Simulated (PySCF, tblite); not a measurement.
# CH₇F₂GeSi₂ radical: geometry, infrared bands and EPR parameters

What infrared bands and EPR parameters should CH₇F₂GeSi₂ radical (`FC(F)[SiH][GeH2][SiH3]`) show?

Programs: tblite 0.8.0 and PySCF 2.14.0, with density-fitted response routines of our own. Each step states its level of theory. These are calculated values for one molecule in the gas phase, unless marked as measured. Atoms count from 0, in the outputs and in this text.

## 1. Starting geometry

13 atoms, charge 0, multiplicity 2; geometry from: force field or distance geometry start.

Bonds of the start (Å): F0–C1 1.37, C1–F2 1.37, C1–Si3 1.87, Si3–Ge4 2.31, Ge4–Si5 2.31, C1–H6 1.11, Si3–H7 1.48, Ge4–H8 1.55, Ge4–H9 1.55, Si5–H10 1.47, Si5–H11 1.47, Si5–H12 1.47.

## 2. Relaxing the molecule with GFN2-xTB

The job: settings as JSON, then the geometry in Å.

```
{"job": {"kind": "relax", "xc": "GFN2-xTB", "basis": "xTB"}, "charge": 0, "multiplicity": 2}
F     -2.138700     0.967800    -1.371700
C     -2.118400     0.576400    -0.058300
F     -3.391000     0.522800     0.455400
Si    -1.339600    -1.114500     0.063300
Ge     0.819100    -1.028900    -0.742100
Si     1.985700     0.587000     0.417400
H     -1.511900     1.298100     0.536700
H     -1.294900    -1.532800     1.485800
H      1.513200    -2.407700    -0.569100
H      0.779500    -0.650200    -2.247700
H      2.012100     0.230800     1.844900
H      3.362100     0.663200    -0.092800
H      1.318400     1.888400     0.260600
```

Launch:

```sh
$ OMP_NUM_THREADS=1 python probes_run.py task.json out
```

One launch serves the whole session: the jobs run in the order shown.

The program printed:

```text
step      E/eV     max force
  0    -557.73601    2.131
  1    -557.83273    1.293
  2    -557.94285    0.815
  3    -557.97986    0.508
  4    -557.99820    0.369
  5    -558.00912    0.264
  6    -558.02077    0.328
  7    -558.03299    0.368
  8    -558.04382    0.374
  9    -558.05006    0.216
 10    -558.05288    0.107
 11    -558.05463    0.125
 12    -558.05706    0.162
 13    -558.05973    0.176
 14    -558.06198    0.113
 15    -558.06353    0.137
 16    -558.06478    0.125
 17    -558.06596    0.088
 18    -558.06727    0.112
 19    -558.06873    0.104
 20    -558.07024    0.110
 21    -558.07180    0.144
 22    -558.07365    0.150
 23    -558.07610    0.159
 24    -558.07926    0.192
 25    -558.08281    0.170
 26    -558.08566    0.109
 27    -558.08711    0.084
 28    -558.08806    0.098
 29    -558.08955    0.132
 30    -558.09206    0.158
 31    -558.09595    0.190
 32    -558.10044    0.234
 33    -558.10490    0.231
 34    -558.10907    0.184
 35    -558.11241    0.117
 36    -558.11468    0.114
 37    -558.11516    0.215
 38    -558.11684    0.097
 39    -558.11750    0.084
 40    -558.11969    0.099
 41    -558.12210    0.159
 42    -558.12617    0.186
 43    -558.12987    0.145
 44    -558.12995    0.255
 45    -558.13266    0.115
 46    -558.13349    0.071
 47    -558.13522    0.080
 48    -558.13725    0.147
 49    -558.13935    0.154
 50    -558.14108    0.115
 51    -558.14231    0.087
 52    -558.14346    0.073
 53    -558.14504    0.094
 54    -558.14728    0.116
 55    -558.15000    0.155
 56    -558.15284    0.164
 57    -558.15058    0.484
 58    -558.15722    0.155
 59    -558.15943    0.106
 60    -558.16374    0.160
 61    -558.16622    0.178
 62    -558.16825    0.102
 63    -558.16945    0.130
 64    -558.17057    0.073
 65    -558.17161    0.070
 66    -558.17412    0.095
 67    -558.17491    0.065
 68    -558.17560    0.082
 69    -558.17652    0.085
 70    -558.17710    0.089
 71    -558.17755    0.064
 72    -558.17808    0.061
 73    -558.17863    0.079
 74    -558.17942    0.080
 75    -558.18040    0.085
 76    -558.18119    0.072
 77    -558.18162    0.046
 78    -558.18176    0.106
 79    -558.18216    0.062
 80    -558.18254    0.045
 81    -558.18373    0.059
 82    -558.18468    0.107
 83    -558.18554    0.140
 84    -558.18655    0.112
 85    -558.18725    0.069
 86    -558.18756    0.052
 87    -558.18778    0.038
 88    -558.18800    0.063
 89    -558.18821    0.068
 90    -558.18866    0.096
 91    -558.18930    0.106
 92    -558.19016    0.081
 93    -558.19080    0.042
 94    -558.19080    0.083
 95    -558.19095    0.109
 96    -558.19127    0.028
 97    -558.19142    0.034
 98    -558.19285    0.142
 99    -558.19339    0.040
100    -558.19372    0.034
101    -558.19392    0.039
102    -558.19408    0.045
103    -558.19439    0.054
104    -558.19490    0.078
105    -558.19548    0.091
106    -558.19587    0.050
107    -558.19571    0.133
108    -558.19616    0.035
109    -558.19622    0.030
110    -558.19637    0.036
111    -558.19648    0.044
112    -558.19689    0.076
113    -558.19742    0.099
114    -558.19841    0.084
115    -558.19932    0.055
116    -558.19990    0.083
117    -558.19938    0.170
118    -558.20079    0.081
119    -558.20134    0.077
120    -558.20313    0.165
121    -558.20406    0.089
122    -558.20568    0.246
123    -558.20804    0.115
124    -558.21044    0.113
125    -558.21181    0.062
126    -558.20954    0.299
127    -558.21268    0.046
128    -558.21299    0.045
129    -558.21342    0.074
130    -558.21377    0.070
131    -558.21441    0.052
132    -558.21474    0.055
133    -558.21507    0.050
134    -558.21535    0.045
135    -558.21559    0.039
136    -558.21576    0.034
137    -558.21587    0.025
138    -558.21594    0.023
139    -558.21600    0.024
140    -558.21606    0.025
141    -558.21613    0.026
142    -558.21621    0.028
143    -558.21632    0.030
144    -558.21644    0.029
145    -558.21662    0.033
146    -558.21686    0.042
147    -558.21722    0.056
148    -558.21768    0.056
149    -558.21810    0.062
150    -558.21836    0.042
151    -558.21850    0.042
152    -558.21864    0.030
153    -558.21881    0.027
154    -558.21918    0.051
155    -558.21943    0.053
156    -558.21981    0.051
157    -558.22012    0.039
158    -558.22038    0.047
159    -558.22059    0.054
160    -558.22085    0.056
161    -558.22114    0.040
162    -558.22152    0.033
163    -558.22181    0.049
164    -558.22251    0.085
165    -558.22331    0.137
166    -558.22532    0.168
167    -558.22752    0.164
168    -558.23163    0.267
169    -558.21482    0.661
170    -558.23583    0.148
171    -558.23844    0.160
172    -558.23982    0.068
173    -558.24088    0.046
174    -558.24160    0.055
175    -558.24198    0.035
176    -558.24213    0.024
177    -558.24221    0.024
178    -558.24225    0.016
179    -558.24228    0.011
180    -558.24231    0.010
181    -558.24233    0.009
```

The steps of the relaxation: (not every step is listed)

```csv
step,energy from step 0 (eV),largest force (eV/Å)
0,0.0000,2.1305
1,-0.0967,1.2927
2,-0.2068,0.8151
3,-0.2439,0.5076
4,-0.2622,0.3690
5,-0.2731,0.2642
6,-0.2848,0.3279
7,-0.2970,0.3676
8,-0.3078,0.3737
24,-0.3433,0.1920
40,-0.3837,0.0986
56,-0.4168,0.1637
72,-0.4421,0.0607
88,-0.4520,0.0627
104,-0.4589,0.0776
120,-0.4671,0.1652
136,-0.4798,0.0342
152,-0.4826,0.0301
168,-0.4956,0.2669
176,-0.5061,0.0244
177,-0.5062,0.0238
178,-0.5062,0.0157
179,-0.5063,0.0112
180,-0.5063,0.0104
181,-0.5063,0.0087
```

Distances of close pairs at the start and the end, largest changes first:

```csv
bond,before (Å),after (Å),change (Å)
C1–Si3,1.866,1.952,+0.086
Ge4–Si5,2.306,2.364,+0.058
Si3–Ge4,2.306,2.353,+0.047
Ge4–H9,1.553,1.522,-0.031
Ge4–H8,1.553,1.527,-0.026
C1–H6,1.115,1.096,-0.019
Si5–H12,1.471,1.458,-0.013
Si5–H10,1.472,1.464,-0.008
```

The end geometry stands in the next job.

## 3. Harmonic vibrations with GFN2-xTB

The job: settings as JSON, then the geometry in Å.

```
{"job": {"kind": "ir", "xc": "GFN2-xTB", "basis": "xTB"}, "charge": 0, "multiplicity": 2}
F     -1.336409     1.112194     1.318258
C     -2.051670     0.489344     0.329015
F     -1.597410     1.052807    -0.837345
Si    -1.522874    -1.389021     0.290461
Ge     0.618173    -1.055112    -0.626106
Si     2.010878     0.781949    -0.101942
H     -3.099621     0.786401     0.448465
H     -1.674238    -1.714468     1.724375
H      1.346755    -2.386041    -0.452098
H      0.398002    -1.122395    -2.130629
H      2.319239     0.745866     1.328329
H      3.254943     0.673657    -0.867428
H      1.329844     2.025304    -0.441081
```

The program printed:

```text
mode    cm-1     km/mol
  1      22.7      0.61
  2      38.1      2.40
  3      49.5      0.88
  4      63.1      0.59
  5      94.9      4.39
  6     218.9      0.94
  7     247.4     28.82
  8     308.9      8.20
  9     331.9      7.93
 10     364.8      6.00
 11     390.2     20.63
 12     439.1      9.51
 13     459.3     16.69
 14     488.2      3.22
 15     590.4    315.68
 16     602.0     70.27
 17     619.1    123.44
 18     664.9    127.20
 19     760.7    547.26
 20     771.5    215.07
 21     782.5    130.21
 22     895.5    215.37
 23     954.1    113.96
 24    1040.4     49.79
 25    1200.8     31.77
 26    1258.0      3.66
 27    1786.7    427.65
 28    1862.2    518.83
 29    2126.4    370.18
 30    2239.0    231.48
 31    2254.7    316.81
 32    2309.2    264.54
 33    2917.2     42.52
```

The strongest bands and the atoms that carry them (share of the mass-weighted mode):

```csv
cm⁻¹,km/mol,atoms
590,315.7,H8 76 %
761,547.3,"H12 36 %, H10 35 %, H11 16 %"
1787,427.6,"H8 72 %, H9 27 %"
1862,518.8,"H9 72 %, H8 27 %"
2126,370.2,H7 96 %
2239,231.5,H11 94 %
2255,316.8,H10 93 %
2309,264.5,H12 96 %
```

## 4. EPR parameters: B3LYP/def2-TZVP-core+pcH-1

Same as in step 3 but for these lines:

```diff
@@ -1,2 +1,2 @@
-{"job": {"kind": "ir", "xc": "GFN2-xTB", "basis": "xTB"}, "charge": 0, "multiplicity": 2}
+{"job": {"kind": "epr", "basis": "pcH-1"}, "charge": 0, "multiplicity": 2}
 F     -1.336409     1.112194     1.318258
```

Level: UKS B3LYP, def2-TZVP-core on Ge, pcH-1 on C F H Si, non-relativistic, mean-field spin-orbit, GIAO.

The program printed:

```text
UKS, coarse grid
  cycle   1  E = -2897.90883753  |g| = 1.39e+00
  cycle   2  E = -2897.78834863  |g| = 1.10e+00
  cycle   3  E = -2897.98232290  |g| = 4.36e-01
  cycle   4  E = -2898.02876994  |g| = 9.22e-02
  cycle   5  E = -2898.03045479  |g| = 1.74e-02
  cycle   6  E = -2898.03052710  |g| = 3.72e-03
  cycle   7  E = -2898.03053338  |g| = 1.23e-03
  cycle   8  E = -2898.03053511  |g| = 5.01e-04
UKS, final grid
  cycle   1  E = -2898.03058022  |g| = 7.12e-04
  cycle   2  E = -2898.03057998  |g| = 1.17e-03
  cycle   3  E = -2898.03058037  |g| = 4.40e-05
  cycle   4  E = -2898.03058037  |g| = 2.77e-05
E = -2898.03058037 Eh   <S^2> = 0.7523 (exact 0.7500)
g shifts (ppm)      1          2          3
  rmc          -152       -152       -152
  gc             52         37         95
  oz_so        -827        291       5622
  total        -927        176       5565
hyperfine (MHz)  atom isotope    a_iso     a_fc   dipolar eigenvalues
    0   19F     142.93     142.61    -60.10    -56.52    116.62
    1   13C      27.19      27.19     -2.50     -1.80      4.30
    2   19F       2.39       2.52    -12.12     -8.75     20.87
    3  29Si    -473.42    -474.14   -166.01     81.76     84.25
    4  73Ge     -12.06     -12.24     -6.15      2.65      3.50
    5  29Si     -39.72     -39.77    -13.04      6.22      6.81
    6    1H      -2.66      -2.66     -3.17     -1.80      4.97
    7    1H      59.12      59.08     -8.69      1.15      7.54
    8    1H      -1.55      -1.55     -2.31     -0.81      3.11
    9    1H       4.38       4.38     -2.58     -1.29      3.87
   10    1H      -1.15      -1.15     -1.24     -0.36      1.60
   11    1H      16.33      16.33     -1.21     -0.07      1.28
   12    1H      -1.05      -1.05     -1.21     -0.30      1.51
```

It took 2.9 min on 1 thread of Arm Neoverse V1, shared host; peak memory 1.3 GiB.

Principal g values 2.00139, 2.00250, 2.00788; g(iso) = 2.00392, against 2.00232 for a free electron.

Hyperfine couplings; where a row names several nuclei, a(iso) is their mean (it holds for fast rotation or exchange) and the dipolar term the largest among them:

```csv
nuclei,isotope,a(iso) (MHz),"a(iso) (G, at g = 2.0023)",largest dipolar term (MHz)
Si3,29Si,-473.4,-168.9,-166.0
"F0, F2",19F,72.7,25.9,116.6
H7,1H,59.1,21.1,-8.7
Si5,29Si,-39.7,-14.2,-13.0
C1,13C,27.2,9.7,4.3
Ge4,73Ge,-12.1,-4.3,-6.2
"H10, H11, H12",1H,4.7,1.7,1.6
H6,1H,-2.7,-1.0,5.0
"H8, H9",1H,1.4,0.5,3.9
```

Mulliken spin populations:

F0 0.02; C1 0.00; F2 0.00; Si3 0.89; Ge4 0.02; Si5 0.05; H6 0.00; H7 0.01; H8 0.00; H9 0.00; H10 0.00; H11 0.01; H12 0.00

In first order the couplings over 0.8 MHz of 19F, 1H give 144 distinct lines over 79.9 G, if the averaged nuclei exchange fast; the same motion can average rows kept apart here too.

Orbitals, density, ELF and potential are computed afterwards from the orbital file.

ELF in a plane through or near 5 of the atoms.

Ten even steps from '0' (0.00) to '9' (1.00):
```
0000000000000000000000000000
0000000000000000000000000000
0000000000000000000000000000
0000000013431000000000000000
0000000169998100000000000000
0000000289999100000001000000
0000122389999000010049810000
0003788447996000023599960000
0018999812152000134599970000
0029999921586300274677510000
0017999857963442389840000000
0001564125336348312551000000
0000000013255449252585200000
0000000015522158624997400000
0000000169997325899997300000
0000000179998301689985100000
0000000048996100145530000000
0000000001221000000000000000
0000000000000000000000000000
0000000000000000000000000000
```
The map spans 12.0 Å across and 10.1 Å up, centred on the molecule. Atoms in the plane (x, y in Å): C1 (2.0, 0.6), Ge4 (-0.7, -1.2), H6 (3.1, 0.9), H11 (-3.4, 0.4), H12 (-1.5, 1.9).

On the surface of density 0.002 e/bohr³ the electrostatic potential runs from -0.78 V near F2 to 1.30 V near H6.

The spin density lies nearest to Si3 69 %; H7 9 %; Ge4 6 %.

## 5. What came out

| quantity | value |
| --- | --- |
| strongest single infrared mode (GFN2-xTB) | 761 cm⁻¹, 547 km/mol |
| zero-point energy (GFN2-xTB) | 41.7 kcal/mol |
| g(iso) (B3LYP) | 2.00392 |
| ⟨S²⟩ | 0.752 (exact 0.75) |
| largest a(iso) (averaged by class) | 29Si on Si3, -473.4 MHz |
| potential on the surface of density 0.002 e/bohr³, 1st and 99th percentile | -0.78 V and 1.30 V |

**Reading.** The optimisation took 181 steps and gained 0.506 eV; among the close pairs (by a distance rule), C1–Si3 changed most, from 1.866 to 1.952 Å. No mode is imaginary among the 33: a minimum at this level. The strongest single mode, at 761 cm⁻¹, moves mainly H12 and H10. GFN2-xTB is a fitted tight-binding method: band positions and strengths are rough. Its intensities can rank the bands wrongly. Si3 carries the largest spin population, 0.89 e. The isotropic g lies 1.6 ppt above the free-electron value. The hyperfine terms hold no scalar relativity, which the heavier nuclei need. These values are for one conformer; the search (at its own cheap level) found 2 more, at 0.04, 0.07 kcal/mol (those within 0.05 may be mirror or relabelled copies), and measured spectra average over such forms.
